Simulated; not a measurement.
**PaPtGe (BaPtSb type): from the first guess to the electronic structure**

Task: find the zero-pressure cell of PaPtGe (BaPtSb type) and describe its electrons. This structure was made by substitution into a known type, so it needn't be the compound's stable form.

Method: DFT PBEsol, scalar-relativistic, plane waves, PAW.

3 further runs of the same task are left out: 3 that didn't finish.

### 1 Starting point

It takes space group P-6m2 (No. 187, hexagonal). The conventional cell has a = 4.099 Å, b = 4.099 Å, c = 4.415 Å, α = 90.00°, β = 90.00°, γ = 120.00°. Pa (site symmetry -6m2) has 6 Pt at 3.24 Å and 6 Ge at 3.24 Å as nearest neighbours. Around Pt (site symmetry -6m2) lie 3 Ge at 2.37 Å. Ge (site symmetry -6m2) is surrounded by 3 Pt at 2.37 Å.

Coordinates:

```xyz
3
Lattice="4.0991 0.0000 0.0000 -2.0496 3.5499 0.0000 0.0000 0.0000 4.4146" Properties=species:S:1:pos:R:3 pbc="T T T"
Pa    0.0000    0.0000    0.0000
Pt    2.0496    1.1833    2.2073
Ge    0.0000    2.3666    2.2073
```

Starting moments: Pa 2.00 μB.

### 2 The first run (PBEsol, 6×6×4 mesh)

input.yaml reads:

```yaml
crystal:
  lattice:
    - [4.0991133278, 0.0, 0.0]
    - [-2.0495566639, 3.5499362749, 0.0]
    - [0.0, 0.0, 4.4145687967]
  atoms:
    - { symbol: Pa, position: [0.0, 0.0, 0.0], spin: 2.0 }
    - { symbol: Pt, position: [0.6666666667, 0.3333333333, 0.5] }
    - { symbol: Ge, position: [0.3333333333, 0.6666666667, 0.5] }
basis:
  ecutwfc: 420
  ecutrho_ratio: 4
kpoints:
  mp_grid: { grid: [6, 6, 4] }
hamiltonian:
  xc: pbesol
scf:
  occupations: { method: gaussian, width: 0.05 }
output:
  forces: true
  stress: true
  eigenvalues: true
  populations: true
magnetization:
  spin_polarized: true
```

Output (excerpt; [...] marks lines left out):

```text
Warning: RAYON_NUM_THREADS=4 ignored (pool sized by the plan → 4); use --threads N
Pa: projections on atomic orbitals take those of the free atom [Xe 4f14 5d10] 5f2 6s2 6p6 6d1 7s2, of charge +0.00 (hamiltonian.pseudopotentials.projection_atoms); the dataset's partial waves leave at most 6.5e-5 of an orbital's norm unspanned inside its sphere
band count auto-derived: 32 (N_el = 45.0; filled up to band 23; 29 by the electrons, moments and atoms)
[...]
Pseudopotentials: kind: paw
Pseudopotential: Pa, paw, valence charge 13, recommended cutoff 420 eV (normal), Pa.paw
Pseudopotential: Pt, paw, valence charge 18, recommended cutoff 420 eV (normal), Pt.paw
[...]
Free energy (F): -30106.046776 eV
[...]
E sigma→0 (E₀):  -30106.044044 eV
Entropy (-TS):   -0.005463 eV (-1.821 meV/atom)
Fermi energy:    16.332179 eV
[...]
--- Forces (eV/Å), atoms counted from 1 ---
  atom   1  Pa     0.00000000     0.00000000    -0.00000000
  atom   2  Pt    -0.00000000     0.00000000     0.00000000
  atom   3  Ge     0.00000000    -0.00000000    -0.00000000
[...]
--- Stress (GPa, compression-positive) ---
        3.396694      -0.000000       0.000000
       -0.000000       3.396694       0.000000
        0.000000       0.000000     -18.159960
  P = ⅓ Tr σ = -3.7889 GPa (-37.889 kbar)
--- Band table (eV; the first three rows and the last of 42) ---
[...]
--- Löwdin populations: 3 sites ---
  site symbol       q [e]    m [muB]
     0     Pa     13.1333     0.7645
     1     Pt     17.4831    -0.0104
     2     Ge     14.2184     0.0082
  spilling = 0.003672 (of n_electrons = 45.000000)
```

Wall time 11 s (4 threads of an x86-64 CPU, shared host); peak memory 0.51 GiB.

In short: volume 21.413 Å³/atom, pressure -3.79 GPa, a metal on this mesh, moments in the atoms' spheres Pa 0.51 μB.

### 3 Shape and atoms relaxed at this volume (PBEsol, 6×6×4 mesh)

Changes to input.yaml since step 2:

```diff
@@ -6,3 +6,3 @@
   atoms:
-    - { symbol: Pa, position: [0.0, 0.0, 0.0], spin: 2.0 }
+    - { symbol: Pa, position: [0.0, 0.0, 0.0], spin: 0.56 }
     - { symbol: Pt, position: [0.6666666667, 0.3333333333, 0.5] }
@@ -18,2 +18,3 @@
   occupations: { method: gaussian, width: 0.05 }
+  lower_state_search: "off"
 output:
@@ -25 +26,11 @@
   spin_polarized: true
+relax:
+  f_tol: 0.04
+  max_steps: 40
+  cell: { stress_tol: 0.4, fix: [volume] }
+checkpoint:
+  read: start.run
+  write: ck
+  compress: false
+  write_wavefunctions: false
+  write_every: 100000
```

start.run is the folder with the converged state of an earlier run on this cell.

Output:

```text
Warning: checkpoint.read: spin seed differs: saved f585175c40f3…, current 486c3eea94b7…; the loaded state replaces the seed-built initial guess (but the starting_ns of a DFT+U solve that opens without the state's occupation matrices), so the run may converge into the producing seed's basin, or, where the symmetry group that follows from this deck's starting moments and starting_ns does not hold the saved magnetisation, lose that magnetisation at its first build. Where atoms have moved since the state was saved, this difference can also decide whether moments are moved with them. A self-consistent run of this deck without the state starts from its starting moments and, under a DFT+U term, its starting_ns
Warning: RAYON_NUM_THREADS=4 ignored (pool sized by the plan → 4); use --threads N
Pa: projections on atomic orbitals take those of the free atom [Xe 4f14 5d10] 5f2 6s2 6p6 6d1 7s2, of charge +0.00 (hamiltonian.pseudopotentials.projection_atoms); the dataset's partial waves leave at most 6.5e-5 of an orbital's norm unspanned inside its sphere
band count auto-derived: 32 (N_el = 45.0; filled up to band 23; 28 by the electrons, moments and atoms)
Engine: dft, x86_64-unknown-linux-gnu
[... 3 set-up lines as earlier in the session ...]
Pseudopotential: Ge, paw, valence charge 14, recommended cutoff 420 eV (normal), Ge.paw
Functional definition: PBEsol
  exchange = pbesol_x
  correlation = pbesol_c
Crystal: 3 atoms, lattice volume = 64.239 Å³
Basis set: ecut = 420 eV, 1239 PW (Γ), exchange–correlation on 60×60×60 points (8 copies of the dense FFT grid, shifted against one another)
Bands: 32, of which v1, the nominal top of the filled ones, is band 23 counted from 1 (22 counted from 0)
Symmetry: 12 space group operations
Space group: P-6m2 (ITA 187), of the structure as read, at distance tolerance 4.0e-5 Å
Magnetic group: BNS 187.209 (UNI 1439), of the structure as read, at distance tolerance 4.0e-5 Å
k-points: 21 of 144 (time reversal used)
Non-local potential: Pa, projectors of the file, l = 0: 3, l = 1: 2, l = 2: 2, l = 3: 3
Non-local potential: Pt, projectors of the file, l = 0: 3, l = 1: 2, l = 2: 2, l = 3: 1
Non-local potential: Ge, projectors of the file, l = 0: 2, l = 1: 2, l = 2: 3, l = 3: 1
PAW form: soft (Blöchl's): semilocal exchange-correlation on the pseudo side does not see the compensation charge
PAW frozen core: Pa, regenerated for the run's functional, and the local potential with it (the file was generated under x = pbe(κ = 0.804, μ = 0.2195149727645171), c = pbe(β = 0.06672455060314922))
PAW frozen core: Pt, regenerated for the run's functional, and the local potential with it (the file was generated under x = pbe(κ = 0.804, μ = 0.2195149727645171), c = pbe(β = 0.06672455060314922))
PAW frozen core: Ge, regenerated for the run's functional, and the local potential with it (the file was generated under x = pbe(κ = 0.804, μ = 0.2195149727645171), c = pbe(β = 0.06672455060314922))
PAW one-centre angular grid: Pa, 590 points (default); XC on 64 Gauss nodes
PAW one-centre angular grid: Pt, 590 points (default); XC on 64 Gauss nodes
PAW one-centre angular grid: Ge, 590 points (default); XC on 64 Gauss nodes
Initial density: read from a saved state, or passed on in memory by an earlier SCF of this step, an earlier step, the calling program or the single point that the run made first
Stability of the state it starts from, as read at its close in the collinear treatment: not read negative (Ritz values of 1 − χ₀K, real part plus size of imaginary part, from 0.68 to 0.97, by its mixing steps under the symmetry group of the SCF that read it); its run was given moments
Starting moments: Σ|m| = 0.56 μB on 1 of 3 sites; this step starts from the density that it was given
Initial wavefunctions: pseudopotential atomic-orbital guess
Functional: x = pbesol(κ = 0.804, μ = 0.12345679012345678), c = pbesol(β = 0.046)
iter 1 solved again at ethr=1.63e-7 eV; its pass at ethr=3.10e-3 eV (dr2=7.36e-5 eV) is discarded
SCF iter   1: F=—  HF=-30106.046776 eV  |F-HF|=—  |Δ(HF+E_count)|=         —  Δρ=8.79e-7 (↑6.40e-7 ↓8.79e-7)  dr2=1.09e-9  dr2_m=8.30e-11  M=0.781 μB ∫|m|=0.806 μB  β_m=0.30  ethr=1.63e-7  ⟨swp⟩=3.0  Hψ=8136  notcnv=0
eigensolver tolerance schedule: the retry pair's looser diagonalisation over-reported the residual by 67763.09 of it (diagonalisation noise at an unbounded share of the residual, at the tolerance the schedule requests for it); recorded, not acted on — ethr = c·dr2/N_el stays at c = 1.0e-1
preconditioner: auto → Kerker (q_TF=auto, 2.571 Å⁻¹)  [metal: Δε(μ)=0.029 eV  Ē_g=13.546 eV  σ=0.050 eV  W_gap=0.30  n_scr=20 (ndim 8)  ℏωp=27.4 eV  f_vac=0.000  D(μ)=4.37/eV (n_scr^D=52)]
spin=Collinear: Kerker preconditioning applied to the charge; magnetization (m = ρ↑ − ρ↓) channel mixes plain (no charge-response kernel on spin).
SCF iter   2: F=-30106.046776 eV  HF=-30106.046776 eV  |F-HF|=6.04e-10  |Δ(HF+E_count)|=   2.48e-8  Δρ=8.16e-7 (↑8.16e-7 ↓4.31e-7)  dr2=6.99e-10  dr2_m=9.69e-11  M=0.781 μB ∫|m|=0.806 μB  ethr=2.41e-12  ⟨swp⟩=6.8  Hψ=5383  notcnv=0
SCF 1 converged in 2 iterations: F = -30106.046776 eV  dr2 = 6.99e-10
relax step   1: F+E_penalty+E_count = -30106.04677572 eV  Δ(F+E_penalty+E_count) = +0.000e0 eV  max|allowed force component| = 3.577e-16 eV/Å  Δτ_max = 0.0000 Å  P = -3.789 GPa  Ω = 64.239 Å³  fix = [volume]  reactions: volume -3.789 GPa  (2 SCF iters, dr2 threshold 1.00e-7 eV, accepted)
[... 17 lines left out ...]
relax step   2: F+E_penalty+E_count = -30106.40334460 eV  Δ(F+E_penalty+E_count) = -3.566e-1 eV  max|allowed force component| = 9.758e-17 eV/Å  Δτ_max = 0.0000 Å  P = -7.215 GPa  Ω = 64.239 Å³  energy of the carried Pulay correction = -1.510e-5 eV  fix = [volume]  reactions: volume -7.215 GPa  (9 SCF iters, dr2 threshold 3.00e-7 eV, accepted)
[... 22 lines left out ...]
relax step   3: F+E_penalty+E_count = -30106.61720351 eV  Δ(F+E_penalty+E_count) = -2.139e-1 eV  max|allowed force component| = 2.945e-16 eV/Å  Δτ_max = 0.0000 Å  P = -10.323 GPa  Ω = 64.239 Å³  energy of the carried Pulay correction = -2.989e-5 eV  fix = [volume]  reactions: volume -10.323 GPa  (13 SCF iters, dr2 threshold 3.00e-7 eV, accepted)
[... 21 lines left out ...]
relax step   4: F+E_penalty+E_count = -30106.65033126 eV  Δ(F+E_penalty+E_count) = -3.313e-2 eV  max|allowed force component| = 7.093e-17 eV/Å  Δτ_max = 0.0000 Å  P = -11.911 GPa  Ω = 64.239 Å³  energy of the carried Pulay correction = -3.969e-5 eV  fix = [volume]  reactions: volume -11.911 GPa  (10 SCF iters, dr2 threshold 3.00e-7 eV, accepted)
[... 17 lines left out ...]
relax step   5: F+E_penalty+E_count = -30106.65098635 eV  Δ(F+E_penalty+E_count) = -6.551e-4 eV  max|allowed force component| = 1.342e-16 eV/Å  Δτ_max = 0.0000 Å  P = -11.742 GPa  Ω = 64.239 Å³  energy of the carried Pulay correction = -3.858e-5 eV  fix = [volume]  reactions: volume -11.742 GPa  (9 SCF iters, dr2 threshold 3.00e-7 eV, accepted)
[... 13 lines left out ...]
relax step   6: F+E_penalty+E_count = -30106.65202057 eV  Δ(F+E_penalty+E_count) = -1.034e-3 eV  max|allowed force component| = 1.280e-16 eV/Å  Δτ_max = 0.0000 Å  P = -11.709 GPa  Ω = 64.239 Å³  fix = [volume]  reactions: volume -11.709 GPa  stress off target by 5.94e-3 GPa on what of the cell is left free  SCF on the basis re-selected at this cell (its energy is not comparable with the rows above)  (6 SCF iters)
basis re-selected at this cell: Δ(F+E_penalty+E_count) = -1.034e-3 eV, ΔP = +0.033 GPa vs the last step (what re-selecting the basis moved, of the pressure what is left beyond the Pulay correction that the steps carried, after the strain that the cell walked since its last selection, with what the two solves' SCF thresholds leave and, on support functions, any second-order correction that the steps lacked; it is no measure of the basis error at this ecutwfc). The dense FFT grid was sized anew with the basis: this SCF ran on 30×30×27 points, the steps before it on 30×30×30, so part of this shift can come from that change (see relax.cell in the input reference). This SCF's stress stands 5.94e-3 GPa from its target on what of the cell is left free (relax.cell.stress_tol is 4.00e-1 GPa) and its largest allowed force component is 1.28e-16 eV/Å (relax.f_tol is 4.00e-2 eV/Å): within both
SCF converged after 6 iterations
Magnetization: -0.0000 μB (22.5000 up, 22.5000 down)
Absolute magnetization: 0.0000 μB (∫|ρ↑−ρ↓|, with the PAW one-centre terms)
Spin contamination: 0.0000 ħ² per cell (⟨S²⟩ above its minimum at these occupations)
Per-site moments (μB) at R_I (Å): [(-6.252188317090923e-6, 1.313182700843615), (3.450934209086376e-7, 1.042080218962835), (2.1777227459563673e-7, 1.042080218962835)]
Free energy (F): -30106.652021 eV
Harris-Foulkes:  -30106.652021 eV  (|F-HF|=4.04e-10)
Internal energy: -30106.648062 eV  (E = F + TS)
E sigma→0 (E₀):  -30106.650041 eV
Entropy (-TS):   -0.003959 eV (-1.320 meV/atom)
Fermi energy:    16.372455 eV
--- Per-component energies (eV) ---
  E_band       = -290.657710
  E_kinetic    = 993.161202
  E_local      = -4745.384391  (includes V_loc(G=0)·N_el)
  E_nonlocal   = 814.397080
  E_hartree    = 1950.665662
  E_xc         = -568.172888
  E_vxc        = -544.349956  (∫ρ·V_xc dr)
  E_paw        = -23577.445246  (= ΣΔE_a)
  E_vpaw       = -709.815364  (= ΣTr[D̂ρ^β])
  E_aug_tail   = 0.000457  (compensation charges beyond the density's cutoff)
  E_ewald      = -4975.232616
  E_core_change = 1.362680  (= ΣΔE_core)
  E_smearing   = -0.003959  (= −TS)
  E_closure    = -0.000000  (closes the sum)
  Σ components = -30106.652021   (vs F -30106.652021, Δ=0.00e0)
--- Forces (eV/Å), atoms counted from 1 ---
  atom   1  Pa    -0.00000000     0.00000000    -0.00000000
  atom   2  Pt    -0.00000000    -0.00000000    -0.00000000
  atom   3  Ge     0.00000000     0.00000000     0.00000000
  max |Σ_I F_I| component: 9.25e-17 eV/Å
--- Stress (GPa, compression-positive) ---
      -11.712028       0.000000      -0.000000
        0.000000     -11.712028       0.000000
       -0.000000       0.000000     -11.703122
  P = ⅓ Tr σ = -11.7091 GPa (-117.091 kbar)
--- Band table (eV; the first three rows and the last of 42) ---
  k-point 0 ↑: bands = ["-82.5529", "-36.7805", "-36.7805", "-36.6046", "-26.0351", "-7.7750", "-7.7750", "-7.7478", "-7.7472", "-7.7472", "-2.3441", "-2.3441", "-2.2534", "5.7659", "11.3460", "11.3460", "11.7534", "12.7634", "12.7634", "15.1223", "15.6469", "15.6469", "15.9876", "17.0075", "17.0075", "17.1568", "17.1568", "17.1903", "17.2714", "18.7760", "18.9933", "19.8971"]
[... 3 lines left out ...]
--- Relaxed structure (5 steps of the walk, 5 accepted, 1 SCFs on fresh bases) ---
  F+E_penalty+E_count = -30106.65202057 eV   max|allowed force component| = 1.280e-16 eV/Å   (the final SCF, on the basis selected at the relaxed cell)
  cell:  # Å, volume = 64.2390 Å³
    - [4.375602144984561, 1.4455470992350938e-32, 4.79960192057357e-18]
    - [-2.1878010724922805, 3.78938261441031, -2.3998009602867857e-18]
    - [5.168964890857563e-18, -1.0349129094670515e-33, 3.8742932232430385]
  atoms:
    - { symbol: Pa, position: [-2.159647788566139e-33, -3.6288908893764444e-33, -4.5023045884841075e-35] }
    - { symbol: Pt, position: [0.6666666666666667, 0.33333333333333337, 0.5] }
    - { symbol: Ge, position: [0.33333333333333337, 0.6666666666666667, 0.5] }
--- Löwdin populations: 3 sites ---
  site symbol       q [e]    m [muB]
     0     Pa     13.2083    -0.0000
     1     Pt     17.4703     0.0000
     2     Ge     14.1792     0.0000
  spilling = 0.003162 (of n_electrons = 45.000000)
```

It took 56 s on 4 threads of an x86-64 CPU, shared host; peak memory 0.51 GiB.

Relaxation path:

```
step  energy from step 1 (meV/atom)  largest force component (eV/Å)  pressure (GPa)  volume (Å³/atom)
   1                            0.0                           0.000           -3.79            21.413
   2                         -118.9                           0.000           -7.22            21.413
   3                         -190.1                           0.000          -10.32            21.413
   4                         -201.2                           0.000          -11.91            21.413
   5                         -201.4                           0.000          -11.74            21.413
   6                         -201.7                           0.000          -11.71            21.413
```

Step 1 is the start. Step 6 repeats the geometry before it on a plane-wave basis chosen anew for the final cell, which shifts the energy by -0.3 meV/atom.

This gives: volume 21.413 Å³/atom, pressure -11.71 GPa, no gap, no moment left.

(Part 1 of 3 ends here.)
